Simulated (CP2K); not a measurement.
# SiNHF3 (SMILES [NH][Si](F)(F)F): UPade/Ahlrichs-pVDZ (ngrids 4)

What is the vertical doublet–quartet gap of SiNHF3 at UPade/Ahlrichs-pVDZ (ngrids 4)? 

The calculation is run with CP2K 2026.2.

1 further run of the same task is left out (set aside as unsound or not needed).

## 1. The system as given

The species is SiNHF3 (6 atoms), meant as a doublet with charge 0. SMILES: `[NH][Si](F)(F)F`. Geometry: relaxed at PBE0-D4/def2-TZVP.

Bond lengths: N1–Si2 1.723 Å, Si2–F3 1.568 Å, Si2–F4 1.573 Å, Si2–F5 1.573 Å, N1–H6 1.021 Å. Angles: N1–Si2–F3 109.4°, N1–Si2–F4 111.5°, N1–Si2–F5 111.4°, F3–Si2–F4 107.8°, F3–Si2–F5 107.8°, F4–Si2–F5 108.9°, Si2–N1–H6 114.3°.

## 2. Energy and one-electron properties at UPade/Ahlrichs-pVDZ (ngrids 4)

Contents of qs.inp:

```
&GLOBAL
 PROJECT_NAME qs
 RUN_TYPE ENERGY_FORCE
 PRINT_LEVEL MEDIUM
&END GLOBAL

&FORCE_EVAL
 METHOD QUICKSTEP
 &DFT
  BASIS_SET_FILE_NAME EMSL_BASIS_SETS
  POTENTIAL_FILE_NAME POTENTIAL
  MULTIPLICITY 2
  UKS T
  &QS
   METHOD GAPW
   EPS_DEFAULT 1.0E-10
  &END QS
  &MGRID
   CUTOFF 320
   REL_CUTOFF 60
   NGRIDS 4
  &END MGRID
  &POISSON
   PERIODIC NONE
   POISSON_SOLVER MULTIPOLE
  &END POISSON
  &SCF
   SCF_GUESS ATOMIC
   EPS_SCF 1.0E-06
   MAX_SCF 40
   &OT
    MINIMIZER DIIS
    PRECONDITIONER FULL_ALL
   &END OT
   &OUTER_SCF
    EPS_SCF 1.0E-06
    MAX_SCF 2
   &END OUTER_SCF
  &END SCF
  &XC
   &XC_FUNCTIONAL
    &PADE
    &END PADE
   &END XC_FUNCTIONAL
  &END XC
  &LOCALIZE
   METHOD CRAZY
   OPERATOR BERRY
   EPS_LOCALIZATION 1.0E-5
   &PRINT
    &WANNIER_CENTERS
     IONS+CENTERS T
     FILENAME =centres.xyz
    &END WANNIER_CENTERS
    &WANNIER_SPREADS
     FILENAME =spreads.txt
    &END WANNIER_SPREADS
   &END PRINT
  &END LOCALIZE
  &PRINT
   &MOMENTS
    PERIODIC F
    REFERENCE COM
    MAX_MOMENT 2
   &END MOMENTS
   &MO_CUBES
    NLUMO 2
    NHOMO -1
    WRITE_CUBE F
   &END MO_CUBES
   &LOWDIN ON
   &END LOWDIN
   &HIRSHFELD OFF
   &END HIRSHFELD
   &MO_MOLDEN ON
    NDIGITS 8
    NLUMO 2
   &END MO_MOLDEN
   &OVERLAP_CONDITION ON
   &END OVERLAP_CONDITION
  &END PRINT
 &END DFT
 &SUBSYS
  &CELL
   ABC 9.6 9.3 10.5
   PERIODIC NONE
  &END CELL
  &COORD
   N     -0.974500     0.604600     0.713900
   Si     0.193600    -0.089600    -0.346100
   F     -0.087100     0.387600    -1.812600
   F      0.123100    -1.661400    -0.330200
   F      1.652300     0.359600     0.035600
   H     -0.865300     0.335400     1.693200
  &END COORD
  &TOPOLOGY
   &CENTER_COORDINATES
   &END CENTER_COORDINATES
  &END TOPOLOGY
  &KIND N
   BASIS_SET Ahlrichs-pVDZ
   POTENTIAL ALL
  &END KIND
  &KIND Si
   BASIS_SET Ahlrichs-pVDZ
   POTENTIAL ALL
  &END KIND
  &KIND F
   BASIS_SET Ahlrichs-pVDZ
   POTENTIAL ALL
  &END KIND
  &KIND H
   BASIS_SET Ahlrichs-pVDZ
   POTENTIAL ALL
  &END KIND
 &END SUBSYS
 &PRINT
  &FORCES ON
  &END FORCES
 &END PRINT
&END FORCE_EVAL
```

Run with:

```
OMP_NUM_THREADS=1 cp2k.psmp qs.inp > qs.out
```

Standard output:

```text
CP2K| version string:                                       CP2K version 2026.2
[...]
 GLOBAL| Method name                                                        CP2K
[...]
 GLOBAL| Run type                                                   ENERGY_FORCE
[...]
 DFT| Spin unrestricted (spin-polarized) Kohn-Sham calculation               UKS
 DFT| Multiplicity                                                             2
[...]
 DFT| Charge                                                                   0
[...]
 FUNCTIONAL| PADE:
 QS| Method:                                                                GAPW
[...]
 QS| Density cutoff [a.u.]:                                                160.0
[...]
 QS| Relative density cutoff [a.u.]:                                        30.0
[...]
                             - Atoms:                                          6
[...]
                             - Spherical basis functions:                     79
[...]
 Number of electrons:                                                         25
[...]
     1 OT DIIS     0.15E+00    1.0     0.24064585      -605.7795873755 -6.06E+02
[...]
    12 OT DIIS     0.15E+00    1.2     0.00000034      -640.6354097045 -9.66E-10
  *** SCF run converged in    12 steps ***
[...]
  Overlap energy of the core charge distribution:               0.00000035546263
  Self energy of the core charge distribution:               -488.56062700117604
  Core Hamiltonian energy:                                   -182.37517122219481
  Hartree energy:                                             101.68843072990256
  Exchange-correlation energy:                                -16.79982486360352
[...]
  Dipole moment [Debye]
    X= -0.6095728E-01 Y= -0.2964324E+00 Z=  0.1812396E+01  Total=      1.8374891
  Quadrupole moment [Debye*Angstrom]
[...]
 HOMO - LUMO gap [eV] :    0.890306
[...]
 ENERGY| Total FORCE_EVAL ( QS ) energy [hartree]           -640.635409704536869
 FORCES| Atomic forces [hartree/bohr]
 FORCES|   Atom     x               y               z               |f|
 FORCES|      1 -1.11680446E-03  3.57360911E-03 -1.40397325E-02   1.45303827E-02
 FORCES|      2 -1.42803465E-02  8.22420193E-03  1.32624196E-02   2.11531928E-02
 FORCES|      3 -3.03940637E-03  5.57213261E-03 -1.79066782E-02   1.89983098E-02
 FORCES|      4 -7.80614805E-04 -1.90278095E-02  4.18307261E-05   1.90438611E-02
 FORCES|      5  1.77691715E-02  5.46490685E-03  4.49098135E-03   1.91253125E-02
 FORCES|      6  1.45114734E-03 -3.80670355E-03  1.41482692E-02   1.47231227E-02
 FORCES| Sum     3.14678208E-06  3.37411392E-07 -2.90977128E-06
 FORCES| Total atomic force                                       4.29916885E-06
[...]
```

It also wrote spreads.txt:

```text
25
1_0
     1      1.44389413      1.40262906
     2      0.04617276      0.04613156
     3      1.48994151      1.44416383
     4      1.49070736      1.44872813
     5      1.50027845      1.45624853
     6      0.29164457      0.29002028
     7      2.38772652      2.28015887
     8      0.01947168      0.01946435
     9      0.29131002      0.28967413
    10      0.29155901      0.28985039
    11      0.29171348      0.29002775
    12      0.07786524      0.07774849
    13      2.08029899      1.99680058
    14      2.48766615      2.36454121
    15      2.47641997      2.35740469
    16      1.51129998      1.46321146
    17      1.50584700      1.46274827
    18      1.48868922      1.44637254
    19      0.04616589      0.04612471
    20      1.45025258      1.40975364
    21      1.47102573      1.43032775
    22      0.04619731      0.04615607
    23      1.48652616      1.44156756
    24      1.48469679      1.44066413
    25      1.48674016      1.44373084
 Total    28.6441106635   27.6842488249
    24
1_0
     1      1.47859206      1.43750544
     2      0.04598557      0.04594470
     3      1.44672678      1.40550124
     4      1.67654387      1.61670952
     5      1.57675345      1.52972748
     6      0.29163468      0.29001299
     7      0.01947490      0.01946757
     8      2.31442540      2.21399290
     9      0.29167900      0.28998381
    10      0.29141888      0.28971314
    11      0.29127011      0.28964377
    12      0.07582638      0.07571568
    13      2.04962110      1.96951714
    14      2.53766999      2.41584875
    15      1.68085178      1.62351638
    16      1.50344712      1.46092013
    17      1.48999435      1.44793015
    18      0.04595468      0.04591386
    19      1.56599292      1.51827204
    20      1.44190013      1.40238452
    21      0.04613893      0.04609780
    22      1.53999056      1.49221058
    23      1.44786433      1.40621224
    24      1.53938697      1.49335255
 Total    26.6891439298   25.8260943813
```

Wall time 98 s (1 thread of Arm Neoverse N1, shared host); peak memory 0.67 GiB.

Atomic charges (e):

| atom | Mulliken | Löwdin |
| --- | --- | --- |
| N1 | -0.264 | -0.131 |
| Si2 | +0.794 | +0.386 |
| F3 | -0.233 | -0.109 |
| F4 | -0.236 | -0.112 |
| F5 | -0.236 | -0.112 |
| H6 | +0.175 | +0.078 |

## 3. The quartet

Contents of gas.inp:

```
&GLOBAL
  PROJECT_NAME gas
  RUN_TYPE ENERGY_FORCE
  PRINT_LEVEL MEDIUM
&END GLOBAL

&FORCE_EVAL
  METHOD QUICKSTEP
  &DFT
    BASIS_SET_FILE_NAME EMSL_BASIS_SETS
    POTENTIAL_FILE_NAME POTENTIAL
    MULTIPLICITY 4
    UNRESTRICTED_KOHN_SHAM T
    # Quickstep
    &QS
      METHOD GAPW
      EPS_DEFAULT 1.0E-10
    &END QS
    # plane-wave cutoff in Ry
    &MGRID
      CUTOFF 320
      REL_CUTOFF 60
      NGRIDS 4
    &END MGRID
    # cluster boundary conditions
    &POISSON
      PERIODIC NONE
      POISSON_SOLVER MULTIPOLE
    &END POISSON
    &SCF
      SCF_GUESS ATOMIC
      EPS_SCF 1.0E-06
      MAX_SCF 40
      &OT
        MINIMIZER DIIS
        PRECONDITIONER FULL_ALL
      &END OT
      &OUTER_SCF
        EPS_SCF 1.0E-06
        MAX_SCF 2
      &END OUTER_SCF
    &END SCF
    # exchange and correlation
    &XC
      &XC_FUNCTIONAL
        &PADE
        &END PADE
      &END XC_FUNCTIONAL
    &END XC
    &LOCALIZE
      METHOD CRAZY
      OPERATOR BERRY
      EPS_LOCALIZATION 1.0E-5
      &PRINT
        &WANNIER_CENTERS
          IONS+CENTERS T
          FILENAME =centres.xyz
        &END WANNIER_CENTERS
        &WANNIER_SPREADS
          FILENAME =spreads.txt
        &END WANNIER_SPREADS
      &END PRINT
    &END LOCALIZE
    # extra output
    &PRINT
      &MOMENTS
        PERIODIC F
        REFERENCE COM
        MAX_MOMENT 2
      &END MOMENTS
      &MO_CUBES
        NLUMO 2
        NHOMO -1
        WRITE_CUBE F
      &END MO_CUBES
      &LOWDIN ON
      &END LOWDIN
      &HIRSHFELD OFF
      &END HIRSHFELD
      &MO_MOLDEN ON
        NDIGITS 8
        NLUMO 2
      &END MO_MOLDEN
      &OVERLAP_CONDITION ON
      &END OVERLAP_CONDITION
    &END PRINT
  &END DFT
  &SUBSYS
    &CELL
      ABC 9.6 9.3 10.5
      PERIODIC NONE
    &END CELL
    &COORD
      N     -0.974500     0.604600     0.713900
      Si     0.193600    -0.089600    -0.346100
      F     -0.087100     0.387600    -1.812600
      F      0.123100    -1.661400    -0.330200
      F      1.652300     0.359600     0.035600
      H     -0.865300     0.335400     1.693200
    &END COORD
    &TOPOLOGY
      &CENTER_COORDINATES
      &END CENTER_COORDINATES
    &END TOPOLOGY
    &KIND N
      BASIS_SET Ahlrichs-pVDZ
      POTENTIAL ALL
    &END KIND
    &KIND Si
      BASIS_SET Ahlrichs-pVDZ
      POTENTIAL ALL
    &END KIND
    &KIND F
      BASIS_SET Ahlrichs-pVDZ
      POTENTIAL ALL
    &END KIND
    &KIND H
      BASIS_SET Ahlrichs-pVDZ
      POTENTIAL ALL
    &END KIND
  &END SUBSYS
  &PRINT
    &FORCES ON
    &END FORCES
  &END PRINT
&END FORCE_EVAL
```

Run with:

```
OMP_NUM_THREADS=1 cp2k.psmp -i gas.inp -o gas.out
```

Standard output:

```text
CP2K| version string:                                       CP2K version 2026.2
[...]
 GLOBAL| Method name                                                        CP2K
[...]
 GLOBAL| Run type                                                   ENERGY_FORCE
[...]
 DFT| Spin unrestricted (spin-polarized) Kohn-Sham calculation               UKS
 DFT| Multiplicity                                                             4
[...]
 DFT| Charge                                                                   0
[...]
 FUNCTIONAL| PADE:
 QS| Method:                                                                GAPW
[...]
 QS| Density cutoff [a.u.]:                                                160.0
[...]
 QS| Relative density cutoff [a.u.]:                                        30.0
[...]
                             - Atoms:                                          6
[...]
                             - Spherical basis functions:                     79
[...]
 Number of electrons:                                                         26
[...]
     1 OT DIIS     0.15E+00    1.0     0.25154972      -600.1063289491 -6.00E+02
[...]
    22 OT DIIS     0.15E+00    1.6     0.00000071      -640.3587312378 -2.21E-09
  *** SCF run converged in    22 steps ***
[...]
  Overlap energy of the core charge distribution:               0.00000035546263
  Self energy of the core charge distribution:               -488.56062700117604
  Core Hamiltonian energy:                                   -182.33585221038044
  Hartree energy:                                             101.90446347778692
  Exchange-correlation energy:                                -16.74078677630219
[...]
  Dipole moment [Debye]
    X= -0.1254120E+01 Y=  0.9315551E+00 Z=  0.1439850E+00  Total=      1.5688670
  Quadrupole moment [Debye*Angstrom]
[...]
 HOMO - LUMO gap [eV] :    1.083474
[...]
 ENERGY| Total FORCE_EVAL ( QS ) energy [hartree]           -640.358731238236714
 FORCES| Atomic forces [hartree/bohr]
 FORCES|   Atom     x               y               z               |f|
 FORCES|      1 -3.10391481E-02  2.94643776E-02 -2.97772067E-02   5.21369380E-02
 FORCES|      2  2.50399297E-02 -1.11337583E-02 -4.35709166E-02   5.14721616E-02
 FORCES|      3 -5.18882380E-03  1.00569591E-02 -3.38149715E-02   3.56583596E-02
 FORCES|      4 -7.07842862E-03 -3.29595284E-02  3.47171186E-03   3.38893412E-02
 FORCES|      5  2.85423845E-02  1.40433254E-02  1.20180007E-02   3.40046327E-02
 FORCES|      6 -1.02731072E-02 -9.47150310E-03  9.16711938E-02   9.27300052E-02
 FORCES| Sum     2.80652101E-06 -1.27579842E-07 -2.18841649E-06
 FORCES| Total atomic force                                       3.56118008E-06
[...]
```

Wall time 1.8 min (1 thread of Arm Neoverse N1, shared host); peak memory 0.67 GiB.

Atomic charges (e):

| atom | Mulliken | Löwdin |
| --- | --- | --- |
| N1 | +0.317 | +0.272 |
| Si2 | +0.399 | +0.188 |
| F3 | -0.197 | -0.104 |
| F4 | -0.157 | -0.068 |
| F5 | -0.158 | -0.069 |
| H6 | -0.203 | -0.219 |

## 4. What came out

Level: UPade/Ahlrichs-pVDZ (ngrids 4).

| quantity | value |
| --- | --- |
| doublet: total energy | -640.63541 Eh |
| doublet: dipole moment | 1.84 D |
| doublet: HOMO energy (highest over α and β) | -7.27 eV |
| doublet: LUMO energy (lowest over α and β) | -6.38 eV |
| doublet: ⟨S²⟩ | 0.752 |
| doublet: largest force on an atom | 1.088 eV/Å |
| quartet: total energy | -640.35873 Eh |
| quartet: dipole moment | 1.57 D |
| quartet: HOMO energy (highest over α and β) | -1.32 eV |
| quartet: ⟨S²⟩ | 3.753 |
| quartet: largest force on an atom | 4.768 eV/Å |
| vertical energy of the quartet above the doublet | 7.529 eV |

In words: At this shape the quartet lies 7.53 eV (726 kJ/mol) above the doublet. The largest force (doublet) is 1.09 eV/Å: the shape isn't a stationary point for this species at this level.
